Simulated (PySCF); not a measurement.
# One shape, several levels: C2H3F2In (SMILES C=[CH][In]([F])[F])

We compute a comparison of 6 runs (HF/STO-3G, HF/3-21G, HF/def2-SVP, r2SCAN/STO-3G, PBE0/def2-SVP, SVWN5/def2-TZVP) of C2H3F2In. Input form: a Python script.

Program for the calculation: PySCF 2.14.0.

### 1 Starting point

C2H3F2In: 8 atoms, total charge 0, spin state singlet. SMILES: `C=[CH][In]([F])[F]`. The coordinates come from a PBE0-D4/def2-TZVP relaxation.

Bond lengths: C1–C2 1.328 Å, C2–In3 2.099 Å, In3–F4 1.938 Å, In3–F5 1.944 Å, C1–H6 1.088 Å, C1–H7 1.086 Å, C2–H8 1.085 Å. Angles: C1–C2–In3 121.0°, C2–In3–F4 129.8°, C2–In3–F5 122.4°, F4–In3–F5 107.8°, C1–C2–H8 120.4°, In3–C2–H8 118.6°, C2–C1–H6 121.0°, C2–C1–H7 123.0°, H6–C1–H7 116.0°.

### 2 Energy and gradient at HF/STO-3G (run 1)

File input.xyz:

```xyz
8

C      0.046500     0.937600     1.199900
C     -0.561400    -0.067600     0.580500
In     0.154000    -0.799000    -1.252300
F     -0.524700    -2.232000    -2.367400
F      1.723600    -0.057900    -2.128300
H     -0.324800     1.318600     2.148900
H      0.930100     1.428000     0.803500
H     -1.443200    -0.527800     1.015100
```

File calc.py:

```python
# C=[CH][In]([F])[F]
from pyscf import gto

system = gto.Mole()
system.atom = 'input.xyz'
system.spin = 0
system.basis = 'sto-3g'
system.verbose = 4
system.max_memory = 1860
system.charge = 0
system.build()

mf = system.RHF()
mf.conv_tol = 1e-10
mf.kernel()
if not mf.converged:
    mf = mf.newton().run(mf.mo_coeff, mf.mo_occ)

e_final = mf.e_tot
print(f'total energy: {e_final:.8f} hartree')
grad = mf.nuc_grad_method().kernel()
dip = mf.dip_moment()
pop, q = mf.mulliken_pop()
```

Started as:

```bash
$ OMP_NUM_THREADS=1 python calc.py
```

Log:

```text
PySCF version 2.14.0

[... 66 lines left out ...]
converged SCF energy = -5955.47340133981
total energy: -5955.47340134 hartree
[... 11 lines left out ...]
Dipole moment(X, Y, Z, Debye): -0.84626,  0.28790,  1.39578
[... 20 lines left out ...]
pop of  2 In 3py          1.99803
pop of  2 In 3pz          1.99813
pop of  2 In 4px          1.99293
pop of  2 In 4py          1.99245
pop of  2 In 4pz          1.99489
pop of  2 In 5px          0.40264
pop of  2 In 5py          0.37163
pop of  2 In 5pz          0.49109
pop of  2 In 3dxy         1.99965
pop of  2 In 3dyz         1.99908
pop of  2 In 3dz^2        1.99942
pop of  2 In 3dxz         1.99926
pop of  2 In 3dx2-y2      1.99983
pop of  2 In 4dxy         1.98889
pop of  2 In 4dyz         1.97039
pop of  2 In 4dz^2        1.98193
pop of  2 In 4dxz         1.97656
pop of  2 In 4dx2-y2      1.99463
pop of  3 F 1s            1.99934
pop of  3 F 2s            1.96282
pop of  3 F 2px           1.89951
pop of  3 F 2py           1.69757
pop of  3 F 2pz           1.78994
pop of  4 F 1s            1.99935
pop of  4 F 2s            1.96286
pop of  4 F 2px           1.65459
pop of  4 F 2py           1.88320
pop of  4 F 2pz           1.85349
pop of  5 H 1s            0.95116
pop of  6 H 1s            0.95315
pop of  7 H 1s            0.96177
 ** Mulliken atomic charges  **
charge of    0C =     -0.13480
charge of    1C =     -0.25544
charge of    2In =      0.95900
charge of    3F =     -0.34919
charge of    4F =     -0.35349
charge of    5H =      0.04884
charge of    6H =      0.04685
charge of    7H =      0.03823
```

Wall time 9 s (1 thread of Intel Xeon at 2.50GHz (Skylake/Cascade Lake), shared host); peak memory 0.12 GiB.

### 3 Energy and forces at HF/3-21G (run 2)

File run.py:

```python
# C=[CH][In]([F])[F]
import pyscf.grad
from pyscf import gto

mol = gto.Mole()
mol.atom = '''
C      0.087872     1.771807     2.267482
C     -1.060892    -0.127745     1.096986
In     0.291018    -1.509891    -2.366504
F     -0.991539    -4.217869    -4.473738
F      3.257132    -0.109415    -4.021904
H     -0.613783     2.491793     4.060832
H      1.757634     2.698529     1.518395
H     -2.727253    -0.997397     1.918261
'''
mol.charge = 0
mol.unit = 'bohr'
mol.basis = '3-21g'
mol.max_memory = 1860
mol.verbose = 3
mol.build()

mf = mol.RHF()
mf.conv_tol = 1e-10
mf.kernel()
if not mf.converged:
    mf = mf.newton().run(mf.mo_coeff, mf.mo_occ)

e_tot = mf.e_tot
print(f'total energy: {e_tot:.8f} hartree')
grad = mf.Gradients().kernel()
mf.analyze()
```

Started as:

```bash
$ OMP_NUM_THREADS=1 python run.py
```

Log:

```text
converged SCF energy = -5989.64332857128
total energy: -5989.64332857 hartree
--------------- RHF gradients ---------------
         x                y                z
0 C     0.0045205322    -0.0007984853    -0.0062673942
1 C     0.0031529019    -0.0005312886    -0.0044695342
2 In    -0.0134697884     0.0083441866     0.0272007995
3 F    -0.0052549433    -0.0125073742    -0.0105342765
4 F     0.0148917308     0.0072005990    -0.0080840343
5 H    -0.0046539418     0.0012695205     0.0070844377
6 H     0.0067400974     0.0033146674    -0.0036010811
7 H    -0.0059265888    -0.0062918253    -0.0013289169
----------------------------------------------
**** MO energy ****
MO #1   energy= -991.738172496411  occ= 2
MO #2   energy= -148.70590206112   occ= 2
MO #3   energy= -138.138248791411  occ= 2
MO #4   energy= -138.137047169879  occ= 2
MO #5   energy= -138.136615958652  occ= 2
MO #6   energy= -29.5860130450044  occ= 2
MO #7   energy= -26.0426796861051  occ= 2
MO #8   energy= -26.0374353149522  occ= 2
MO #9   energy= -25.1296038018761  occ= 2
MO #10  energy= -25.1243537962155  occ= 2
MO #11  energy= -25.1228847246232  occ= 2
MO #12  energy= -17.5303838533042  occ= 2
MO #13  energy= -17.5291336143646  occ= 2
MO #14  energy= -17.5278140337715  occ= 2
MO #15  energy= -17.5250744690099  occ= 2
MO #16  energy= -17.5247686091813  occ= 2
MO #17  energy= -11.209948882092   occ= 2
MO #18  energy= -11.1961205147581  occ= 2
MO #19  energy= -5.0302361069319   occ= 2
MO #20  energy= -3.50564811545775  occ= 2
MO #21  energy= -3.49698069622134  occ= 2
MO #22  energy= -3.49597873078853  occ= 2
MO #23  energy= -1.44988863499128  occ= 2
MO #24  energy= -1.44496585521128  occ= 2
MO #25  energy= -1.13646432713136  occ= 2
MO #26  energy= -1.13103616706305  occ= 2
MO #27  energy= -1.12925899107261  occ= 2
MO #28  energy= -1.1256329662644   occ= 2
MO #29  energy= -1.11465933545072  occ= 2
MO #30  energy= -1.05083522539115  occ= 2
MO #31  energy= -0.790517828270208 occ= 2
MO #32  energy= -0.654847399994273 occ= 2
MO #33  energy= -0.602410961475783 occ= 2
MO #34  energy= -0.572594014014944 occ= 2
MO #35  energy= -0.538439357631066 occ= 2
MO #36  energy= -0.535711169373502 occ= 2
MO #37  energy= -0.531973474590101 occ= 2
MO #38  energy= -0.520941437726219 occ= 2
MO #39  energy= -0.507457095979361 occ= 2
MO #40  energy= -0.430255655701406 occ= 2
MO #41  energy= -0.409436620231235 occ= 2
MO #42  energy= 0.0530568961465558 occ= 0
MO #43  energy= 0.0806140753492874 occ= 0
MO #44  energy= 0.152293819066136  occ= 0
MO #45  energy= 0.163815730310691  occ= 0
MO #46  energy= 0.193032354014679  occ= 0
MO #47  energy= 0.274349100029721  occ= 0
MO #48  energy= 0.311892787368632  occ= 0
MO #49  energy= 0.319617166826145  occ= 0
MO #50  energy= 0.337994461376165  occ= 0
MO #51  energy= 0.404241090921932  occ= 0
MO #52  energy= 0.433158977433073  occ= 0
MO #53  energy= 0.509080784836452  occ= 0
MO #54  energy= 0.561094666918601  occ= 0
MO #55  energy= 0.907554728075058  occ= 0
MO #56  energy= 0.981725010631565  occ= 0
MO #57  energy= 0.984704761093805  occ= 0
MO #58  energy= 1.0638182890891    occ= 0
MO #59  energy= 1.10080550550469   occ= 0
MO #60  energy= 1.28014126447033   occ= 0
MO #61  energy= 1.29802672957786   occ= 0
MO #62  energy= 1.36851260559928   occ= 0
MO #63  energy= 1.58398897926639   occ= 0
MO #64  energy= 1.63702711545112   occ= 0
MO #65  energy= 1.95022861947215   occ= 0
MO #66  energy= 2.29331493462187   occ= 0
MO #67  energy= 2.31650375052296   occ= 0
MO #68  energy= 2.35037276783828   occ= 0
MO #69  energy= 2.39102161387662   occ= 0
MO #70  energy= 2.50989605153798   occ= 0
MO #71  energy= 2.53478999183002   occ= 0
MO #72  energy= 3.67510276805347   occ= 0
MO #73  energy= 3.69653292907632   occ= 0
 ** Mulliken atomic charges  **
charge of    0C =     -0.14173
charge of    1C =     -0.37851
charge of    2In =      1.28416
charge of    3F =     -0.53904
charge of    4F =     -0.54585
charge of    5H =      0.10637
charge of    6H =      0.10283
charge of    7H =      0.11177
Dipole moment(X, Y, Z, Debye): -1.51699,  1.48778,  3.80139
```

Wall time 10 s (1 thread of Intel Xeon at 2.50GHz (Skylake/Cascade Lake), shared host); peak memory 0.15 GiB.

Runs 3 to 5 aren't shown in full; the table further down has their settings and results.

### 4 Energy and forces at SVWN5/def2-TZVP (core potential) (run 6)

File calc.py:

```python
# C=[CH][In]([F])[F]
from pyscf import gto, dft

molecule = gto.M(
    atom='''
C      0.087872     1.771807     2.267482
C     -1.060892    -0.127745     1.096986
In     0.291018    -1.509891    -2.366504
F     -0.991539    -4.217869    -4.473738
F      3.257132    -0.109415    -4.021904
H     -0.613783     2.491793     4.060832
H      1.757634     2.698529     1.518395
H     -2.727253    -0.997397     1.918261
''',
    verbose=4,
    ecp={'In': 'def2-svp'},
    basis='def2-tzvp',
    max_memory=1860,
    unit='bohr',
    spin=0,
)

mf = dft.RKS(molecule, xc='svwn')
mf.conv_tol = 1e-10
mf.grids.level = 5
mf.kernel()
if not mf.converged:
    mf = mf.newton().run(mf.mo_coeff, mf.mo_occ)

etot = mf.e_tot
print('E = %.10f Eh' % etot)
grad = mf.nuc_grad_method().kernel()
mf.analyze()
```

Started as:

```bash
$ OMP_NUM_THREADS=1 python calc.py
```

Log:

```text
PySCF version 2.14.0

[... 116 lines left out ...]
MO #6   energy= -2.94621511692836  occ= 2
[... 16 lines left out ...]
MO #23  energy= -0.326331155895739 occ= 2
[... 16 lines left out ...]
MO #40  energy= 0.153130909013393  occ= 0
[... 16 lines left out ...]
MO #57  energy= 0.484133284460463  occ= 0
[... 16 lines left out ...]
MO #74  energy= 0.837596126510417  occ= 0
[... 16 lines left out ...]
MO #91  energy= 1.362216707975     occ= 0
[... 16 lines left out ...]
MO #108 energy= 2.07843538986456   occ= 0
[... 16 lines left out ...]
MO #125 energy= 2.61541210905191   occ= 0
[... 16 lines left out ...]
MO #142 energy= 3.25968593798027   occ= 0
[... 16 lines left out ...]
MO #159 energy= 4.68145489035455   occ= 0
[... 16 lines left out ...]
MO #176 energy= 8.17526327031953   occ= 0
[... 17 lines left out ...]
WARN: Weak orthogonality for localized orbitals 2.1611865430931587e-09
[... 165 lines left out ...]
pop of  4 F 4dxy          0.00254
pop of  4 F 4dyz          0.00092
pop of  4 F 4dz^2         0.00142
pop of  4 F 4dxz          0.00140
pop of  4 F 4dx2-y2       0.00134
pop of  4 F 4f-3          0.00020
pop of  4 F 4f-2          0.00020
pop of  4 F 4f-1          0.00006
pop of  4 F 4f+0          0.00008
pop of  4 F 4f+1          0.00025
pop of  4 F 4f+2          0.00006
pop of  4 F 4f+3          0.00016
pop of  5 H 1s            0.84653
pop of  5 H 2s            0.00544
pop of  5 H 3s            0.00254
pop of  5 H 2px           0.00018
pop of  5 H 2py           0.00017
pop of  5 H 2pz           0.00052
pop of  6 H 1s            0.84367
pop of  6 H 2s            0.00674
pop of  6 H 3s            0.00274
pop of  6 H 2px           0.00052
pop of  6 H 2py           0.00026
pop of  6 H 2pz           0.00024
pop of  7 H 1s            0.84609
pop of  7 H 2s            0.00684
pop of  7 H 3s            0.00285
pop of  7 H 2px           0.00094
pop of  7 H 2py           0.00049
pop of  7 H 2pz           0.00122
 ** Mulliken atomic charges  **
charge of    0C =     -0.25368
charge of    1C =     -0.82500
charge of    2In =      2.21554
charge of    3F =     -0.78521
charge of    4F =     -0.78364
charge of    5H =      0.14461
charge of    6H =      0.14583
charge of    7H =      0.14156
Dipole moment(X, Y, Z, Debye): -1.57666,  1.69494,  4.14956
```

Wall time 3.4 min (1 thread of Intel Xeon at 2.50GHz (Skylake/Cascade Lake), shared host); peak memory 2 GiB.

### 5 Overview of the runs

```
run                             level  core potential  integration grid   energy (Eh)  dipole moment (D)  HOMO energy (eV)  LUMO energy (eV)  wall time
  1                         HF/STO-3G               –                 –  -5955.473401               1.66             -8.20              5.79        9 s
  2                          HF/3-21G               –                 –  -5989.643329               4.35            -11.14              1.44       10 s
  3      HF/def2-SVP (core potential)        def2-svp                 –   -465.365242               4.94            -11.40              1.17       23 s
  4                     r2SCAN/STO-3G               –                 5  -5958.807373               0.53             -2.32              1.50       44 s
  5    PBE0/def2-SVP (core potential)        def2-svp                 5   -467.344343               4.56             -8.96             -1.71       71 s
  6  SVWN5/def2-TZVP (core potential)        def2-svp                 5   -465.684298               4.75             -7.89             -2.99    3.4 min
```

### 6 Outcome

| quantity | value |
| --- | --- |
| run 6: total energy | -465.68430 Eh |
| run 6: dipole moment | 4.75 D |
| run 6: HOMO energy | -7.89 eV |
| run 6: LUMO energy | -2.99 eV |
| run 6: HOMO–LUMO gap | 4.90 eV |
| run 6: largest force on an atom | 0.423 eV/Å |

In words: The dipole moment (its size) runs from 0.53 D (r2SCAN/STO-3G) to 4.94 D (HF/def2-SVP). The two ends differ in method and basis and core potential. The HOMO–LUMO gap runs from 3.82 eV (r2SCAN/STO-3G) to 13.99 eV (HF/STO-3G). Exact exchange widens orbital gaps. Totals of different functionals can't be ranked against each other. Some runs of one species differ in core potentials or relativity; totals across that change don't compare. In runs 1, 4 the basis is minimal, so the values are rough. In runs 1, 2, 4 relativity is left out where basis or elements ask for it. All runs together took 6 min, the longest 3.4 min.
